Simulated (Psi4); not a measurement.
**BHLYP/aug-cc-pVDZ run of GaNH4 (SMILES [NH2][GaH2])**

Aim: the energy change on altering one bond length of GaNH4 at BHLYP/aug-cc-pVDZ, from 2 runs. 

The calculation is run with Psi4 1.11.

1 further run of the same task is left out (set aside as unsound or not needed).

### Step 1. The system as given

The species is GaNH4 (6 atoms), meant as a singlet with charge 0. SMILES: `[NH2][GaH2]`. Geometry: a GFN2-xTB relaxation, a rough one for these elements and not checked as a minimum.

Bond lengths: N1–Ga2 1.802 Å, N1–H3 1.013 Å, N1–H4 1.014 Å, Ga2–H5 1.547 Å, Ga2–H6 1.547 Å. Angles: N1–Ga2–H5 119.1°, N1–Ga2–H6 119.1°, Ga2–N1–H3 125.9°, Ga2–N1–H4 125.7°, H5–Ga2–H6 121.8°, H3–N1–H4 108.5°.

### Step 2. A single-point energy at BHLYP/aug-cc-pVDZ

input.inp reads:

```
memory 1600 MB

molecule system {
  0 1
  N     -0.010890    -0.953070     0.044760
  Ga     0.008780     0.846340    -0.041070
  H      0.261590    -1.585910    -0.698360
  H     -0.294460    -1.503880     0.847580
  H      0.468650     1.533200    -1.349240
  H     -0.433670     1.663320     1.196330
  symmetry c1
  no_reorient
  no_com
}

set globals {
  basis aug-cc-pVDZ
  puream true
  e_convergence 1e-09
  d_convergence 1e-08
  scf_type pk
  dft_radial_points 99
  dft_spherical_points 590
}

E, wfn = energy('bhhlyp', return_wfn=True)
print_variables()
```

Started as:

```console
psi4 -n 1 input.inp input.out
```

input.out:

```text
[...]
  Running in c1 symmetry.
[...]
  Nuclear repulsion =  108.900074512436206
[...]
  Multiplicity = 1
[...]
  Nalpha       = 21
  Nbeta        = 21
[...]
    Number of basis functions: 95
[...]
   @RKS iter   1: -1981.10366267418840   -3.40015e+00   1.29413e-02 DIIS/ADIIS
[...]
   @RKS iter  10: -1981.92789203771940    1.13687e-12   1.06524e-09 DIIS
[...]
    Orbital Energies [Eh]
    ---------------------
    Doubly Occupied:
       1A   -374.991459     2A    -46.812619     3A    -41.406313
       4A    -41.402928     5A    -41.402521     6A    -14.791075
       7A     -5.857466     8A     -4.072278     9A     -4.064521
      10A     -4.064109    11A     -1.004201    12A     -0.986818
      13A     -0.986051    14A     -0.984429    15A     -0.982554
      16A     -0.924658    17A     -0.541682    18A     -0.535339
      19A     -0.409748    20A     -0.352399    21A     -0.320743
[...]
  @RKS Final Energy: -1981.92789203771940
   => Energetics <=
    Nuclear Repulsion Energy =            108.9000745124362055
    One-Electron Energy =               -2977.6488242232198900
    Two-Electron Energy =                 929.4950095674167869
    DFT Exchange-Correlation Energy =     -42.6741518943524483
    Empirical Dispersion Energy =           0.0000000000000000
    VV10 Nonlocal Energy =                  0.0000000000000000
    Total Energy =                      -1981.9278920377194027
[...]
 Multipole Moments:
 ------------------------------------------------------------------------------------
     Multipole            Electronic (a.u.)      Nuclear  (a.u.)        Total (a.u.)
 ------------------------------------------------------------------------------------
 L = 1.  Multiply by 2.5417464519 to convert [e a0] to [Debye]
 Dipole X            :         -0.3776314            0.3742792           -0.0033522
 Dipole Y            :        -37.5390156           37.1742766           -0.3647390
 Dipole Z            :          1.8389049           -1.8208267            0.0180782
 Magnitude           :                                                    0.3652021
[...]
```

Run time: 16 s. Hardware: 1 thread of Intel Xeon 6975P-C (Granite Rapids), shared host; peak memory 1 GiB.

### Step 3. The distorted shape at the same level

job.dat reads:

```
memory 1.6 GB

molecule {
  0 1
  N     -0.240838    -1.296519     0.698881
  Ga    -0.221168     0.502891     0.613051
  H      0.031642    -1.929359    -0.044239
  H     -0.524408    -1.847329     1.501701
  H      0.468650     1.533200    -1.349240
  H     -0.663618     1.319871     1.850451
  symmetry c1
  no_reorient
  no_com
}

set {
  basis aug-cc-pVDZ
  puream true
  e_convergence 1e-09
  d_convergence 1e-08
  scf_type pk
  dft_radial_points 99
  dft_spherical_points 590
}

e, wfn = energy("bhhlyp", return_wfn=True)
oeprop(wfn, "DIPOLE", "MULLIKEN_CHARGES", "MAYER_INDICES")
print_variables()
```

Started as:

```console
psi4 job.dat job.out -n 1
```

job.out:

```text
[...]
  Running in c1 symmetry.
[...]
  Nuclear repulsion =  105.038527501757898
[...]
  Multiplicity = 1
[...]
  Nalpha       = 21
  Nbeta        = 21
[...]
    Number of basis functions: 95
[...]
   @RKS iter   1: -1980.86516973205380   -3.40339e+00   1.29158e-02 ADIIS/DIIS
[...]
   @RKS iter  11: -1981.86172055704310   -5.00222e-12   4.42556e-09 DIIS
[...]
    Orbital Energies [Eh]
    ---------------------
    Doubly Occupied:
       1A   -375.026900     2A    -46.845545     3A    -41.439101
       4A    -41.436828     5A    -41.435428     6A    -14.806709
       7A     -5.889304     8A     -4.103386     9A     -4.096997
      10A     -4.095745    11A     -1.032038    12A     -1.017478
      13A     -1.016868    14A     -1.015619    15A     -1.012066
      16A     -0.942316    17A     -0.555826    18A     -0.538659
      19A     -0.414139    20A     -0.335478    21A     -0.299081
[...]
  @RKS Final Energy: -1981.86172055704310
   => Energetics <=
    Nuclear Repulsion Energy =            105.0385275017578977
    One-Electron Energy =               -2968.9110755123720082
    Two-Electron Energy =                 924.6265759577587460
    DFT Exchange-Correlation Energy =     -42.6157485041876285
    Empirical Dispersion Energy =           0.0000000000000000
    VV10 Nonlocal Energy =                  0.0000000000000000
    Total Energy =                      -1981.8617205570430997
[...]
 Multipole Moments:
 ------------------------------------------------------------------------------------
     Multipole            Electronic (a.u.)      Nuclear  (a.u.)        Total (a.u.)
 ------------------------------------------------------------------------------------
 L = 1.  Multiply by 2.5417464519 to convert [e a0] to [Debye]
 Dipole X            :         17.2288208          -17.4418093           -0.2129885
 Dipole Y            :        -11.2412961           10.5642701           -0.6770260
 Dipole Z            :        -48.2450865           48.8596645            0.6145780
 Magnitude           :                                                    0.9388474
[...]
  Mulliken Charges: (a.u.)
   Center  Symbol    Alpha    Beta     Spin     Total
       1     N     3.72734  3.72734  0.00000 -0.45468
       2    GA    15.16998 15.16998  0.00000  0.66004
       3     H     0.52940  0.52940  0.00000 -0.05881
       4     H     0.52743  0.52743  0.00000 -0.05487
       5     H     0.60701  0.60701  0.00000 -0.21402
       6     H     0.43883  0.43883  0.00000  0.12234
   Total alpha = 21.00000, Total beta = 21.00000, Total charge = -0.00000
  Mayer Bond Indices:
[...]
```

Run time: 17 s. Hardware: 1 thread of Intel Xeon 6975P-C (Granite Rapids), shared host; peak memory 1 GiB.

### Step 4. Outcome

At BHLYP/aug-cc-pVDZ:

| quantity | value |
| --- | --- |
| first shape: total energy | -1981.92789 Eh |
| first shape: dipole moment | 0.93 D |
| first shape: HOMO energy | -8.73 eV |
| first shape: LUMO energy | -0.23 eV |
| first shape: HOMO–LUMO gap | 8.50 eV |
| distorted shape: total energy | -1981.86172 Eh |
| distorted shape: dipole moment | 2.39 D |
| distorted shape: HOMO energy | -8.14 eV |
| distorted shape: LUMO energy | -0.52 eV |
| distorted shape: HOMO–LUMO gap | 7.62 eV |
| energy change with the Ga2–H5 bond stretched from 1.547 to 2.321 Å | 1.801 eV |

What this shows: With the Ga2–H5 bond stretched from 1.547 to 2.321 Å the energy rises by 1.80 eV (42 kcal/mol). The first shape isn't relaxed at this level, so the change isn't measured from a minimum.
